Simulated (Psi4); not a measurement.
# C4F6 (SMILES FC1=C(F)C(F)(F)C1(F)F): r2SCAN/def2-SVP

Aim: the vertical ionisation energy of C4F6 at r2SCAN/def2-SVP, from 2 runs. 

The calculation is run with Psi4 1.11.

1 further run of the same task is left out (it didn't finish).

## Step 1: The molecule

C4F6 has 10 atoms, charge 0, and is taken as a singlet. SMILES: `FC1=C(F)C(F)(F)C1(F)F`. Geometry: relaxed at PBE0-D4/def2-TZVP.

Bond lengths: F1–C2 1.301 Å, C2–C3 1.334 Å, C3–F4 1.301 Å, C3–C5 1.496 Å, C5–F6 1.340 Å, C5–F7 1.340 Å, C2–C8 1.496 Å, C5–C8 1.568 Å, C8–F9 1.340 Å, C8–F10 1.340 Å. Some angles: F1–C2–C3 135.0°, F1–C2–C8 130.6°, C3–C2–C8 94.5°, C2–C3–F4 135.0°, C2–C3–C5 94.5°, F4–C3–C5 130.6°, C3–C5–F6 116.5°, C3–C5–F7 116.5°, C3–C5–C8 85.5°, F6–C5–F7 107.6°.

## Step 2: A single-point energy at r2SCAN/def2-SVP

File input.in:

```
memory 2200 MB

molecule {
  F     -0.072120    -2.316230     0.763630
  C     -0.087540    -1.109800     0.277030
  C     -0.606330    -0.538520    -0.811440
  F     -1.305940    -0.957560    -1.825060
  C     -0.097240     0.828870    -0.479530
  F     -1.021680     1.768480    -0.236800
  F      0.801770     1.353470    -1.323900
  C      0.512470     0.157580     0.799350
  F      0.026610     0.614420     1.961950
  F      1.849980     0.199290     0.874760
  symmetry c1
}

set {
  basis                def2-SVP
  reference            rks
  puream               true
  e_convergence        1e-09
  d_convergence        1e-08
  scf_type             pk
  dft_radial_points    99
  dft_spherical_points 590
}

result = energy('r2scan')
```

Run with:

```
$ psi4 -n 1 input.in input.out
```

input.out:

```text
[...]
  Running in c1 symmetry.
[...]
  Nuclear repulsion =  597.085670725321961
[...]
  Multiplicity = 1
[...]
  Nalpha       = 39
  Nbeta        = 39
[...]
    Number of basis functions: 140
[...]
   @RKS iter   1:  -750.36410701322291    3.31326e-01   3.99940e-03 ADIIS/DIIS
[...]
   @RKS iter  12:  -750.49167582969199   -1.70530e-12   8.68744e-10 DIIS
[...]
    Orbital Energies [Eh]
    ---------------------
    Doubly Occupied:
       1A    -24.570154     2A    -24.569960     3A    -24.534475
       4A    -24.534467     5A    -24.534340     6A    -24.534330
       7A    -10.247398     8A    -10.247328     9A    -10.184389
      10A    -10.183743    11A     -1.248984    12A     -1.238530
      13A     -1.237754    14A     -1.226788    15A     -1.176564
      16A     -1.166808    17A     -0.901508    18A     -0.678483
      19A     -0.669555    20A     -0.599840    21A     -0.595374
      22A     -0.570024    23A     -0.565784    24A     -0.535919
      25A     -0.529060    26A     -0.527270    27A     -0.495308
      28A     -0.470039    29A     -0.450476    30A     -0.446312
      31A     -0.436420    32A     -0.417825    33A     -0.401011
      34A     -0.394822    35A     -0.386402    36A     -0.379166
[...]
  @RKS Final Energy:  -750.49167582969199
   => Energetics <=
    Nuclear Repulsion Energy =            597.0856707253219611
    One-Electron Energy =               -2227.0768404659211228
    Two-Electron Energy =                 963.6673798684149688
    DFT Exchange-Correlation Energy =     -84.1678859575077496
    Empirical Dispersion Energy =           0.0000000000000000
    VV10 Nonlocal Energy =                  0.0000000000000000
    Total Energy =                       -750.4916758296919852
[...]
 Multipole Moments:
 ------------------------------------------------------------------------------------
     Multipole            Electronic (a.u.)      Nuclear  (a.u.)        Total (a.u.)
 ------------------------------------------------------------------------------------
 L = 1.  Multiply by 2.5417464519 to convert [e a0] to [Debye]
 Dipole X            :         -0.0044090           -0.1947142           -0.1991232
 Dipole Y            :         -0.0105203           -0.4625295           -0.4730498
 Dipole Z            :         -0.0034356           -0.1499575           -0.1533930
 Magnitude           :                                                    0.5356823
[...]
```

Wall time 49 s (1 thread of Intel Xeon 6975P-C (Granite Rapids), shared host); peak memory 1.1 GiB.

## Step 3: The doublet cation, same level

File job.in:

```
memory 2200 MB

molecule {
  1 2
  F     -0.072120    -2.316230     0.763630
  C     -0.087540    -1.109800     0.277030
  C     -0.606330    -0.538520    -0.811440
  F     -1.305940    -0.957560    -1.825060
  C     -0.097240     0.828870    -0.479530
  F     -1.021680     1.768480    -0.236800
  F      0.801770     1.353470    -1.323900
  C      0.512470     0.157580     0.799350
  F      0.026610     0.614420     1.961950
  F      1.849980     0.199290     0.874760
  symmetry c1
}

set basis def2-SVP
set reference uks
set puream true
set e_convergence 1e-09
set d_convergence 1e-08
set scf_type pk
set dft_radial_points 99
set dft_spherical_points 590
set maxiter 100

e_tot, wfn = energy('r2scan', return_wfn=True)
```

Run with:

```
$ psi4 -n 1 job.in job.out
```

job.out:

```text
[...]
  Running in c1 symmetry.
[...]
  Nuclear repulsion =  597.085670725321961
[...]
  Multiplicity = 2
[...]
  Nalpha       = 39
  Nbeta        = 38
[...]
    Number of basis functions: 140
[...]
   @UKS iter   1:  -750.00088266307478    6.94550e-01   3.21480e-03 ADIIS/DIIS
[...]
   @UKS iter  19:  -750.08243542234925    0.00000e+00   6.46410e-09 DIIS
[...]
   @S^2 Observed:                7.533458055E-01
[...]
    Orbital Energies [Eh]
    ---------------------
    Alpha Occupied:
       1A    -24.851729     2A    -24.851533     3A    -24.756426
       4A    -24.756417     5A    -24.756291     6A    -24.756280
       7A    -10.494240     8A    -10.493613     9A    -10.482747
      10A    -10.482675    11A     -1.516381    12A     -1.508623
      13A     -1.464396    14A     -1.446660    15A     -1.394968
      16A     -1.384828    17A     -1.190263    18A     -0.938076
      19A     -0.923244    20A     -0.845517    21A     -0.838753
      22A     -0.817435    23A     -0.807744    24A     -0.768796
      25A     -0.768030    26A     -0.756504    27A     -0.753635
      28A     -0.735297    29A     -0.701679    30A     -0.685593
      31A     -0.649417    32A     -0.630626    33A     -0.626903
      34A     -0.615878    35A     -0.614366    36A     -0.605690
[...]
  @UKS Final Energy:  -750.08243542234925
   => Energetics <=
    Nuclear Repulsion Energy =            597.0856707253219611
    One-Electron Energy =               -2208.2894359408937817
    Two-Electron Energy =                 944.8169422098362702
    DFT Exchange-Correlation Energy =     -83.6956124166137414
    Empirical Dispersion Energy =           0.0000000000000000
    VV10 Nonlocal Energy =                  0.0000000000000000
    Total Energy =                       -750.0824354223492492
[...]
 Multipole Moments:
 ------------------------------------------------------------------------------------
     Multipole            Electronic (a.u.)      Nuclear  (a.u.)        Total (a.u.)
 ------------------------------------------------------------------------------------
 L = 1.  Multiply by 2.5417464519 to convert [e a0] to [Debye]
 Dipole X            :         -0.3704444           -0.1947142           -0.5651587
 Dipole Y            :         -0.8800733           -0.4625295           -1.3426028
 Dipole Z            :         -0.2853557           -0.1499575           -0.4353132
 Magnitude           :                                                    1.5203566
[...]
```

Run time: 1.8 min. Hardware: 1 thread of Intel Xeon 6975P-C (Granite Rapids), shared host; peak memory 1.1 GiB.

## Step 4: Outcome

At r2SCAN/def2-SVP:

```
                                          quantity          value
                        singlet C4F6: total energy  -750.49168 Eh
                       singlet C4F6: dipole moment         1.36 D
                         singlet C4F6: HOMO energy       -7.82 eV
                         singlet C4F6: LUMO energy       -1.63 eV
                       singlet C4F6: HOMO–LUMO gap        6.19 eV
                      doublet cation: total energy  -750.08244 Eh
doublet cation: HOMO energy (highest over α and β)      -14.48 eV
 doublet cation: LUMO energy (lowest over α and β)      -14.35 eV
                              doublet cation: ⟨S²⟩          0.753
vertical ionisation energy (to the doublet cation)      11.136 eV
```

What this shows: Removing an electron at fixed nuclei costs 11.14 eV (257 kcal/mol). The negative HOMO energy of the first species, 7.82 eV, lies 3.31 eV below that difference.
